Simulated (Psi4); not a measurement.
# UM06-2X/def2-SVP (sweep point 7) run of GeH3O (SMILES [OH][GeH2])

Aim: the vertical doublet–quartet gap of GeH3O at UM06-2X/def2-SVP (sweep point 7), from 2 runs. 

The results are computed with Psi4 1.11.

4 further runs of the same task are left out: 4 set aside as unsound or not needed.

### Step 1. The structure to begin with

GeH3O: 5 atoms, total charge 0, spin state doublet. As SMILES, `[OH][GeH2]`. Geometry: relaxed at PBE0-D4/def2-TZVP. This is one conformer, not always the lowest.

Bond lengths: O1–Ge2 1.786 Å, O1–H3 0.960 Å, Ge2–H4 1.546 Å, Ge2–H5 1.557 Å. Angles: O1–Ge2–H4 103.8°, O1–Ge2–H5 108.9°, Ge2–O1–H3 112.6°, H4–Ge2–H5 111.8°.

### Step 2. A single-point energy at UM06-2X/def2-SVP (sweep point 7)

Contents of calc.in:

```
memory 1600 mb

molecule geom {
  0 2
  O      0.355500    -1.075800     0.460700
  Ge    -0.520100     0.416100     0.017700
  H      1.097400    -0.907600     1.046500
  H     -1.396800    -0.014400    -1.180300
  H      0.513900     1.508000    -0.385900
  symmetry c1
}

set basis def2-SVP
set reference uks
set puream true
set scf_type pk
set dft_radial_points 99
set dft_spherical_points 590
set d_convergence 1e-10
set e_convergence 1e-10
set maxiter 150

e_tot, wfn = energy('m06-2x', return_wfn=True)
```

The run is started by

```
$ psi4 -i calc.in -o calc.out -n 1
```

calc.out:

```text
[...]
  Running in c1 symmetry.
[...]
  Nuclear repulsion =  113.083763680620223
[...]
  Multiplicity = 2
[...]
  Nalpha       = 22
  Nbeta        = 21
[...]
    Number of basis functions: 61
[...]
   @UKS iter   1: -2152.44769637323225   -2.69083e+00   3.68750e-02 ADIIS/DIIS
[...]
   @UKS iter  17: -2153.64639848443448   -4.54747e-13   4.04107e-11 DIIS
[...]
   @S^2 Observed:                7.525771734E-01
[...]
    Orbital Energies [Eh]
    ---------------------
    Alpha Occupied:
       1A   -400.966257     2A    -50.513647     3A    -45.054597
       4A    -45.052588     5A    -45.052314     6A    -19.628164
       7A     -6.510700     8A     -4.677547     9A     -4.674058
      10A     -4.672149    11A     -1.415276    12A     -1.411539
      13A     -1.409426    14A     -1.407936    15A     -1.407257
      16A     -1.084415    17A     -0.630011    18A     -0.526786
      19A     -0.438356    20A     -0.420897    21A     -0.388084
      22A     -0.258692
    Alpha Virtual:
      23A      0.046751    24A      0.105362    25A      0.114381
[...]
  @UKS Final Energy: -2153.64639848443448
   => Energetics <=
    Nuclear Repulsion Energy =            113.0837636806202227
    One-Electron Energy =               -3225.4482705844748125
    Two-Electron Energy =                1000.6595531446831728
    DFT Exchange-Correlation Energy =     -41.9414447252627696
    Empirical Dispersion Energy =           0.0000000000000000
    VV10 Nonlocal Energy =                  0.0000000000000000
    Total Energy =                      -2153.6463984844344850
[...]
 Multipole Moments:
 ------------------------------------------------------------------------------------
     Multipole            Electronic (a.u.)      Nuclear  (a.u.)        Total (a.u.)
 ------------------------------------------------------------------------------------
 L = 1.  Multiply by 2.5417464519 to convert [e a0] to [Debye]
 Dipole X            :         -2.5700646            2.7822924            0.2122278
 Dipole Y            :          2.8460736           -2.3586813            0.4873923
 Dipole Z            :          0.3601512           -0.0756779            0.2844733
 Magnitude           :                                                    0.6029237
[...]
```

Run time: 17 s. Hardware: 1 thread of Intel Xeon 6975P-C (Granite Rapids), shared host; peak memory 1.3 GiB.

### Step 3. The quartet, same level

Contents of calc.inp:

```
memory 1.6 GB

molecule {
  0 4
  O      0.355500    -1.075800     0.460700
  Ge    -0.520100     0.416100     0.017700
  H      1.097400    -0.907600     1.046500
  H     -1.396800    -0.014400    -1.180300
  H      0.513900     1.508000    -0.385900
  units angstrom
  symmetry c1
}

set {
  basis                def2-SVP
  reference            uks
  puream               true
  scf_type             pk
  dft_radial_points    99
  dft_spherical_points 590
  d_convergence        1e-10
  e_convergence        1e-10
  maxiter              150
}

e = energy("m06-2x")
```

The run is started by

```
$ psi4 -n 1 calc.inp calc.out
```

calc.out:

```text
[...]
  Running in c1 symmetry.
[...]
  Nuclear repulsion =  113.083763680620223
[...]
  Multiplicity = 4
[...]
  Nalpha       = 23
  Nbeta        = 20
[...]
    Number of basis functions: 61
[...]
   @UKS iter   1: -2152.07702626814535   -2.32016e+00   3.73452e-02 ADIIS/DIIS
[...]
   @UKS iter  30: -2153.38032430892463   -4.54747e-13   7.28051e-11 DIIS
[...]
   @S^2 Observed:                3.755302954E+00
[...]
    Orbital Energies [Eh]
    ---------------------
    Alpha Occupied:
       1A   -400.971816     2A    -50.519887     3A    -45.060722
       4A    -45.059387     5A    -45.058107     6A    -19.796809
       7A     -6.517624     8A     -4.684564     9A     -4.682099
      10A     -4.677587    11A     -1.428512    12A     -1.418375
      13A     -1.414783    14A     -1.414283    15A     -1.412721
      16A     -1.252746    17A     -0.727065    18A     -0.634337
      19A     -0.604291    20A     -0.535482    21A     -0.411179
      22A     -0.283099    23A     -0.125276
    Alpha Virtual:
      24A      0.072584    25A      0.085433    26A      0.094413
[...]
  @UKS Final Energy: -2153.38032430892463
   => Energetics <=
    Nuclear Repulsion Energy =            113.0837636806202227
    One-Electron Energy =               -3223.7641777765115876
    Two-Electron Energy =                 999.1843475642453996
    DFT Exchange-Correlation Energy =     -41.8842577772788545
    Empirical Dispersion Energy =           0.0000000000000000
    VV10 Nonlocal Energy =                  0.0000000000000000
    Total Energy =                      -2153.3803243089246280
[...]
 Multipole Moments:
 ------------------------------------------------------------------------------------
     Multipole            Electronic (a.u.)      Nuclear  (a.u.)        Total (a.u.)
 ------------------------------------------------------------------------------------
 L = 1.  Multiply by 2.5417464519 to convert [e a0] to [Debye]
 Dipole X            :         -2.5204645            2.7822924            0.2618279
 Dipole Y            :          2.0298862           -2.3586813           -0.3287951
 Dipole Z            :          0.2807728           -0.0756779            0.2050949
 Magnitude           :                                                    0.4676794
[...]
```

Run time: 27 s. Hardware: 1 thread of Intel Xeon 6975P-C (Granite Rapids), shared host; peak memory 1.3 GiB.

### Step 4. Outcome

Level: UM06-2X/def2-SVP (sweep point 7).

```
                                        quantity           value
                           doublet: total energy  -2153.64640 Eh
                          doublet: dipole moment          1.53 D
     doublet: HOMO energy (highest over α and β)        -7.04 eV
      doublet: LUMO energy (lowest over α and β)        -1.97 eV
                                   doublet: ⟨S²⟩           0.753
                           quartet: total energy  -2153.38032 Eh
                          quartet: dipole moment          1.19 D
     quartet: HOMO energy (highest over α and β)        -3.41 eV
                                   quartet: ⟨S²⟩           3.755
vertical energy of the quartet above the doublet        7.240 eV
```

In words: At this shape the quartet lies 7.24 eV (167 kcal/mol) above the doublet.
